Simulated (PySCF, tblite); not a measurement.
**CH9ClGe3O: geometry, infrared bands and NMR shifts**

What infrared bands and NMR shifts should CH9ClGe3O (`[Cl][GeH2][GeH2][O][CH2][GeH3]`) show?

The runs use tblite 0.8.0 and PySCF 2.14.0, with density-fitted response routines of our own; the level of theory stands in each step. All values are computed, except where a source is named. Atoms are numbered from 0 throughout.

### Step 1. The molecule as given

15 atoms, charge 0, multiplicity 1; geometry from: force field or distance geometry start.

Bonds of the start (Å): Cl0–Ge1 2.17, Ge1–Ge2 2.38, Ge2–O3 1.76, O3–C4 1.39, C4–Ge5 1.94, Ge1–H6 1.53, Ge1–H7 1.55, Ge2–H8 1.57, Ge2–H9 1.56, C4–H10 1.13, C4–H11 1.11, Ge5–H12 1.56, Ge5–H13 1.56, Ge5–H14 1.54.

### Step 2. Geometry optimisation with GFN2-xTB

The job: settings as JSON, then the geometry in Å.

```
{"job": {"kind": "relax", "xc": "GFN2-xTB", "basis": "xTB"}, "charge": 0, "multiplicity": 1}
Cl     2.177300    -0.286600     2.532600
Ge     2.821700     0.028400     0.487900
Ge     0.852500     0.495200    -0.773700
O     -0.102400    -0.983700    -0.803400
C     -1.125800    -1.057900     0.136800
Ge    -2.422200     0.358800    -0.129200
H      3.771900     1.221500     0.354300
H      3.433400    -1.308900     0.000600
H      1.243400     0.890200    -2.242000
H      0.144900     1.695200    -0.082000
H     -1.655500    -2.036300    -0.071900
H     -0.740700    -1.128000     1.171600
H     -1.917800     1.723900     0.433500
H     -3.737800    -0.077500     0.589900
H     -2.747300     0.473700    -1.626800
```

On the command line:

```bash
> OMP_NUM_THREADS=1 python probes_run.py task.json out
```

The driver reads the jobs from task.json and runs them one after another.

Standard output:

```text
step      E/eV     max force
  0    -575.84821    1.587
  1    -575.97252    0.865
  2    -576.07532    0.926
  3    -576.11648    0.735
  4    -576.16242    0.513
  5    -576.19220    0.400
  6    -576.21998    0.498
  7    -576.24303    0.467
  8    -576.27061    0.551
  9    -576.29758    0.470
 10    -576.31864    0.348
 11    -576.32782    0.205
 12    -576.33242    0.155
 13    -576.33705    0.197
 14    -576.34322    0.244
 15    -576.34991    0.225
 16    -576.35552    0.185
 17    -576.36011    0.225
 18    -576.36519    0.206
 19    -576.37080    0.216
 20    -576.37562    0.179
 21    -576.37944    0.137
 22    -576.38296    0.149
 23    -576.38697    0.166
 24    -576.39169    0.164
 25    -576.39619    0.148
 26    -576.40007    0.192
 27    -576.40401    0.182
 28    -576.40793    0.170
 29    -576.41069    0.126
 30    -576.41228    0.085
 31    -576.41342    0.101
 32    -576.41462    0.094
 33    -576.41587    0.100
 34    -576.41694    0.096
 35    -576.41780    0.096
 36    -576.41864    0.085
 37    -576.41958    0.086
 38    -576.42059    0.105
 39    -576.42150    0.092
 40    -576.42224    0.068
 41    -576.42291    0.073
 42    -576.42372    0.081
 43    -576.42468    0.079
 44    -576.42560    0.072
 45    -576.42627    0.052
 46    -576.42678    0.060
 47    -576.42732    0.060
 48    -576.42795    0.067
 49    -576.42857    0.068
 50    -576.42909    0.063
 51    -576.42961    0.056
 52    -576.43034    0.074
 53    -576.43138    0.090
 54    -576.43248    0.077
 55    -576.43330    0.067
 56    -576.43390    0.068
 57    -576.43462    0.095
 58    -576.43580    0.126
 59    -576.43754    0.123
 60    -576.43934    0.114
 61    -576.44064    0.077
 62    -576.44166    0.081
 63    -576.44290    0.110
 64    -576.44479    0.144
 65    -576.44721    0.163
 66    -576.44935    0.123
 67    -576.45074    0.093
 68    -576.45169    0.108
 69    -576.45259    0.096
 70    -576.45356    0.078
 71    -576.45421    0.089
 72    -576.45473    0.084
 73    -576.45544    0.092
 74    -576.45636    0.094
 75    -576.45728    0.073
 76    -576.45787    0.048
 77    -576.45818    0.038
 78    -576.45837    0.040
 79    -576.45862    0.043
 80    -576.45900    0.052
 81    -576.45956    0.069
 82    -576.46010    0.062
 83    -576.46041    0.039
 84    -576.46056    0.028
 85    -576.46070    0.036
 86    -576.46096    0.044
 87    -576.46140    0.067
 88    -576.46195    0.065
 89    -576.46239    0.046
 90    -576.46270    0.054
 91    -576.46303    0.061
 92    -576.46358    0.095
 93    -576.46484    0.136
 94    -576.46690    0.144
 95    -576.46877    0.111
 96    -576.46997    0.072
 97    -576.47052    0.064
 98    -576.47107    0.089
 99    -576.47172    0.074
100    -576.47358    0.093
101    -576.47466    0.105
102    -576.47574    0.082
103    -576.47633    0.051
104    -576.47675    0.036
105    -576.47720    0.038
106    -576.47769    0.058
107    -576.47828    0.054
108    -576.47898    0.069
109    -576.48003    0.053
110    -576.48097    0.065
111    -576.48145    0.049
112    -576.48170    0.107
113    -576.48221    0.041
114    -576.48268    0.042
115    -576.48423    0.105
116    -576.48577    0.115
117    -576.48725    0.156
118    -576.48842    0.207
119    -576.49134    0.083
120    -576.49249    0.088
121    -576.49407    0.084
122    -576.49489    0.102
123    -576.49625    0.105
124    -576.49681    0.059
125    -576.49745    0.047
126    -576.49784    0.050
127    -576.49832    0.046
128    -576.49861    0.065
129    -576.49888    0.039
130    -576.49911    0.036
131    -576.49930    0.030
132    -576.49940    0.023
133    -576.49948    0.017
134    -576.49952    0.014
135    -576.49955    0.013
136    -576.49958    0.012
137    -576.49962    0.017
138    -576.49966    0.017
139    -576.49971    0.014
140    -576.49976    0.014
141    -576.49980    0.011
142    -576.49983    0.011
143    -576.49985    0.010
144    -576.49988    0.014
145    -576.49993    0.021
146    -576.50001    0.022
147    -576.50012    0.028
148    -576.50023    0.029
149    -576.50032    0.021
150    -576.50040    0.030
151    -576.50049    0.033
152    -576.50059    0.024
153    -576.50065    0.017
154    -576.50069    0.015
155    -576.50072    0.014
156    -576.50076    0.016
157    -576.50083    0.019
158    -576.50091    0.023
159    -576.50101    0.021
160    -576.50109    0.024
161    -576.50117    0.025
162    -576.50123    0.022
163    -576.50128    0.013
164    -576.50131    0.016
165    -576.50134    0.015
166    -576.50138    0.017
167    -576.50142    0.016
168    -576.50146    0.012
169    -576.50147    0.007
```

Relaxation path: (not every step is listed)

```tsv
step	energy from step 0 (eV)	largest force (eV/Å)
0	0.0000	1.5871
1	-0.1243	0.8649
2	-0.2271	0.9256
3	-0.2683	0.7351
4	-0.3142	0.5128
5	-0.3440	0.3996
6	-0.3718	0.4983
7	-0.3948	0.4670
8	-0.4224	0.5506
23	-0.5388	0.1660
38	-0.5724	0.1046
53	-0.5832	0.0898
68	-0.6035	0.1084
83	-0.6122	0.0386
98	-0.6229	0.0885
113	-0.6340	0.0414
128	-0.6504	0.0648
143	-0.6516	0.0105
158	-0.6527	0.0226
164	-0.6531	0.0159
165	-0.6531	0.0153
166	-0.6532	0.0168
167	-0.6532	0.0164
168	-0.6532	0.0118
169	-0.6533	0.0071
```

Distances of close pairs at the start and the end, largest changes first:

```tsv
bond	before (Å)	after (Å)	change (Å)
Ge5–H13	1.561	1.495	-0.067
Ge5–H12	1.560	1.496	-0.065
Ge2–H8	1.570	1.507	-0.063
Cl0–Ge1	2.167	2.113	-0.054
C4–Ge5	1.939	1.987	+0.048
Ge5–H14	1.537	1.497	-0.039
Ge1–Ge2	2.385	2.423	+0.038
C4–H10	1.132	1.096	-0.036
```

The next job starts from the end point, and lists it.

### Step 3. Harmonic vibrations with GFN2-xTB

The job: settings as JSON, then the geometry in Å.

```
{"job": {"kind": "ir", "xc": "GFN2-xTB", "basis": "xTB"}, "charge": 0, "multiplicity": 1}
Cl     0.837761     0.309681     2.409728
Ge     2.193999     0.111325     0.801570
Ge     1.110586     0.629303    -1.302757
O     -0.216011    -0.498832    -1.542871
C     -0.969632    -1.065355    -0.487634
Ge    -2.153429     0.202727     0.481007
H      3.378637     0.994898     1.157511
H      2.739784    -1.313052     0.904341
H      1.862609     0.381867    -2.584726
H      0.545136     2.045654    -1.355775
H     -1.587171    -1.851781    -0.935888
H     -0.302789    -1.557176     0.233812
H     -1.484637     1.518419     0.723937
H     -2.569364    -0.383584     1.791299
H     -3.389892     0.483896    -0.315468
```

Standard output:

```text
mode    cm-1     km/mol
  1      17.5      0.56
  2      32.3      0.91
  3      67.1      1.45
  4      93.6      1.16
  5     114.9      1.77
  6     154.4      0.99
  7     185.6     13.64
  8     227.1      3.32
  9     259.0      1.16
 10     330.6     34.55
 11     367.5     54.22
 12     390.6     18.24
 13     452.5     20.68
 14     464.6     30.55
 15     510.3    206.76
 16     588.4     61.19
 17     603.2     42.07
 18     608.8    431.34
 19     613.4    174.64
 20     684.3    200.35
 21     753.7    329.44
 22     783.1     50.82
 23     791.4    465.15
 24     845.0     22.89
 25     849.4    153.90
 26     870.1     73.71
 27    1036.7     97.74
 28    1205.7     28.54
 29    1270.8      8.30
 30    1451.2      3.09
 31    1752.1    106.01
 32    1786.0    583.28
 33    1852.9    508.30
 34    1940.3    498.36
 35    1972.5    129.44
 36    2058.1    568.96
 37    2075.3    400.74
 38    2840.8     73.44
 39    2902.2     38.98
```

The strongest bands and the atoms that carry them (share of the mass-weighted mode):

```tsv
cm⁻¹	km/mol	atoms
609	431.3	H6 43 %, H9 17 %, C4 15 %
754	329.4	H13 31 %, H12 29 %, H14 27 %
791	465.1	H8 27 %, H9 23 %, H7 13 %, H6 13 %
1786	583.3	H9 81 %, H7 11 %
1853	508.3	H6 80 %, H7 19 %
1940	498.4	H8 93 %
2058	569.0	H14 55 %, H12 41 %
2075	400.7	H13 68 %, H12 23 %
```

### Step 4. Shielding tensors: PBE0/pcSseg-1

Same as in step 3 but for these lines:

```diff
@@ -1,2 +1,2 @@
-{"job": {"kind": "ir", "xc": "GFN2-xTB", "basis": "xTB"}, "charge": 0, "multiplicity": 1}
+{"job": {"kind": "nmr", "xc": "PBE0", "basis": "pcSseg-1"}, "charge": 0, "multiplicity": 1}
 Cl     0.837761     0.309681     2.409728
```

Level: GIAO PBE0/pcSseg-1 NMR shielding, non-relativistic, gas phase.

Standard output:

```text
coarse grid: 61176 points
cycle   1  E = -6808.0022232317  dE = -1.507e+00  |g| = 1.615e+00  |ddm| = 3.778e+00
cycle   2  E = -6807.5445941329  dE =  4.576e-01  |g| = 2.153e+00  |ddm| = 2.375e+00
cycle   3  E = -6808.1679593776  dE = -6.234e-01  |g| = 5.217e-01  |ddm| = 2.016e+00
cycle   4  E = -6808.2175466669  dE = -4.959e-02  |g| = 1.084e-01  |ddm| = 4.239e-01
cycle   5  E = -6808.2188293758  dE = -1.283e-03  |g| = 2.487e-02  |ddm| = 9.577e-02
cycle   6  E = -6808.2189569775  dE = -1.276e-04  |g| = 8.180e-03  |ddm| = 3.183e-02
cycle   7  E = -6808.2189700390  dE = -1.306e-05  |g| = 1.599e-03  |ddm| = 7.105e-03
cycle   8  E = -6808.2189704741  dE = -4.351e-07  |g| = 3.382e-04  |ddm| = 1.766e-03
final grid: 121624 points
cycle   9  E = -6808.2189048331  dE = -1.121e-07  |g| = 3.657e-04  |ddm| = 1.913e-03
cycle  10  E = -6808.2189048311  dE =  2.009e-09  |g| = 3.732e-04  |ddm| = 7.023e-04
cycle  11  E = -6808.2189048607  dE = -2.962e-08  |g| = 4.373e-05  |ddm| = 3.694e-04
cycle  12  E = -6808.2189048610  dE = -3.238e-10  |g| = 5.689e-06  |ddm| = 3.389e-05
converged SCF energy = -6808.2189048610

GIAO shielding tensors (ppm)
atom      isotropic    diamagn.    paramagn.     s11        s22        s33       span
  0 Cl    1048.625    1149.861    -101.236    955.404   1092.266   1098.204    142.800
  1 Ge    1427.443    2754.835   -1327.392   1264.446   1365.481   1652.402    387.956
  2 Ge    1383.469    2755.692   -1372.223   1218.180   1311.587   1620.641    402.461
  3 O      336.525     401.764     -65.239    254.074    360.376    395.124    141.051
  4 C      123.674     246.710    -123.036     85.615    102.169    183.237     97.623
  5 Ge    1589.508    2756.513   -1167.005   1522.396   1580.635   1665.493    143.097
  6 H       26.306      27.220      -0.914     18.763     21.708     38.446     19.683
  7 H       25.843      27.832      -1.989     19.108     21.143     37.278     18.170
  8 H       26.506      28.271      -1.765     19.249     21.710     38.558     19.309
  9 H       25.843      28.731      -2.887     19.678     21.736     36.116     16.438
 10 H       26.932      29.177      -2.245     21.531     26.760     32.504     10.973
 11 H       27.300      31.581      -4.281     24.530     26.397     30.972      6.441
 12 H       27.776      30.248      -2.472     21.151     25.788     36.388     15.237
 13 H       28.295      29.542      -1.247     20.925     24.123     39.838     18.913
 14 H       28.169      29.247      -1.078     21.459     22.280     40.768     19.309
```

It took 1.9 min on 1 thread of Arm Neoverse N1, shared host; peak memory 1 GiB.

Shifts follow as δ = σ(reference) − σ, with reference shieldings (ppm) from runs at the same level and on the same kind of geometry: 1H TMS 31.72, 13C TMS 186.9, 17O H2O 336.1, 73Ge GeMe4 1331, 35Cl HCl 950. The references are single molecules in the gas phase, so shifts against H2O, NH3, PH3, H3PO4 or CFCl3 are not on the usual liquid scales and can be off by tens of ppm. Atoms listed in one row are averaged.

```tsv
atoms	environment	σ (ppm)	δ (ppm)
C4	sp3 CH2 bonded to Ge and O	123.7	63.3
H6, H7	hydrogen on a germanium bonded to Cl, Ge	26.07	5.64
H8, H9	hydrogen on a germanium bonded to Ge, O	26.17	5.54
H10, H11	hydrogen on an sp3 CH2 bonded to Ge and O	27.12	4.60
H12, H13, H14	hydrogen on a germanium bonded to C	28.08	3.64
Cl0	chlorine bonded to Ge	1049	-99
Ge2	germanium bonded to Ge, O, 2 H	1383	-53
Ge1	germanium bonded to Cl, Ge, 2 H	1427	-96
Ge5	germanium bonded to C, 3 H	1590	-259
O3	oxygen bonded to C, Ge	336.5	-0.4
```

The run also stored atomic charges by several schemes (e):

```tsv
atoms	Mulliken	IAO	Hirshfeld	ESP fit
Cl0	-0.32	-0.30	-0.12	-0.17
Ge1	0.17	0.40	0.26	0.09
Ge2	0.48	0.62	0.33	0.42
O3	-0.70	-0.60	-0.25	-0.41
C4	-0.16	-0.28	-0.08	-0.03
Ge5	0.18	0.45	0.27	0.27
```

Mayer bond orders: Cl0–Ge1 0.94, Ge1–Ge2 0.88, Ge2–O3 0.83, O3–C4 0.88, C4–Ge5 0.92.

The fields below are evaluated on a grid from the run's orbitals.

Frontier orbitals at PBE0/pcSseg-1, with the share of their density that lies nearest to each atom:

```tsv
orbital	energy (eV)	lies on
HOMO	-7.32	O3 46 %; C4 15 %; Ge5 11 %
LUMO	-1.02	Ge1 24 %; Ge2 17 %; Cl0 16 %
```

ELF in a plane through or near 3 of the atoms.

Ten even steps from ' ' (0.00) to '@' (1.00):
```
                                                        
                                                        
                  ..::--::..                            
                ::++##%%##++--..                        
                --##%%##**%%##::    ::%%%%--            
        ::==::  ..****++%%##%%--  ..%%@@@@@@==          
      ::%%@@@@==::++##::..%%%%::  --@@@@@@@@++          
      **@@@@@@++....==######::  ..--==##@@##::          
      **@@@@@@::==++..--..    ..::::**++..--..          
      ..**%%##--..::++**::    ..--::****::%%@@**::      
        ......==**%%%%**--..    --::::..**@@@@@@==      
              --++--::==..::::    ..::++@@@@@@@@==      
              ..--..##::==::++==..    ..**@@@@**        
              **%%**..::..::==++--      ..::..          
            ::@@@@@@@@++::..::--::                      
            ::@@@@@@@@##..                              
              **@@@@@@==                                
                  ....                                  
                                                        
                                                        
```
The map spans 12.1 Å across and 10.3 Å up, centred on the molecule. Atoms in the plane (x, y in Å): Cl0 (-0.8, 2.4), Ge2 (-1.2, -1.3), Ge5 (2.1, 0.4).

On the surface of density 0.002 e/bohr³ the electrostatic potential runs from -1.26 V near O3 to 1.68 V near Ge2.

### Step 5. What came out

| quantity | value |
| --- | --- |
| strongest single infrared mode (GFN2-xTB) | 1786 cm⁻¹, 583 km/mol |
| zero-point energy (GFN2-xTB) | 51.2 kcal/mol |
| 13C shifts against TMS (PBE0/pcSseg-1) | 63.3 ppm |
| 1H shifts against TMS (PBE0/pcSseg-1, means over atoms taken as alike) | 5.64, 5.54, 4.60, 3.64 ppm |
| 35Cl shifts against HCl (PBE0/pcSseg-1) | -99 ppm |
| 73Ge shifts against GeMe4 (PBE0/pcSseg-1) | -53, -96, -259 ppm |
| 17O shifts against H2O (PBE0/pcSseg-1) | -0.4 ppm |
| surface potential, least and greatest | -1.26 V and 1.68 V |

Over 169 steps the energy fell by 0.653 eV; of the close pairs, Ge5–H13 changed most, 1.561 to 1.495 Å. All 39 modes are real, so the xTB geometry is a minimum. The strongest single mode, at 1786 cm⁻¹, moves mainly H9. Unscaled tight-binding wavenumbers are off by several per cent, some by more. Its intensities can rank the bands wrongly. At PBE0/pcSseg-1, counted by nearest atom on the grid, the HOMO lies on O3 46 %; C4 15 %, the LUMO on Ge1 24 %; Ge2 17 %. Spin-orbit coupling is left out, which matters for shieldings and couplings at and beside the heavy atoms.
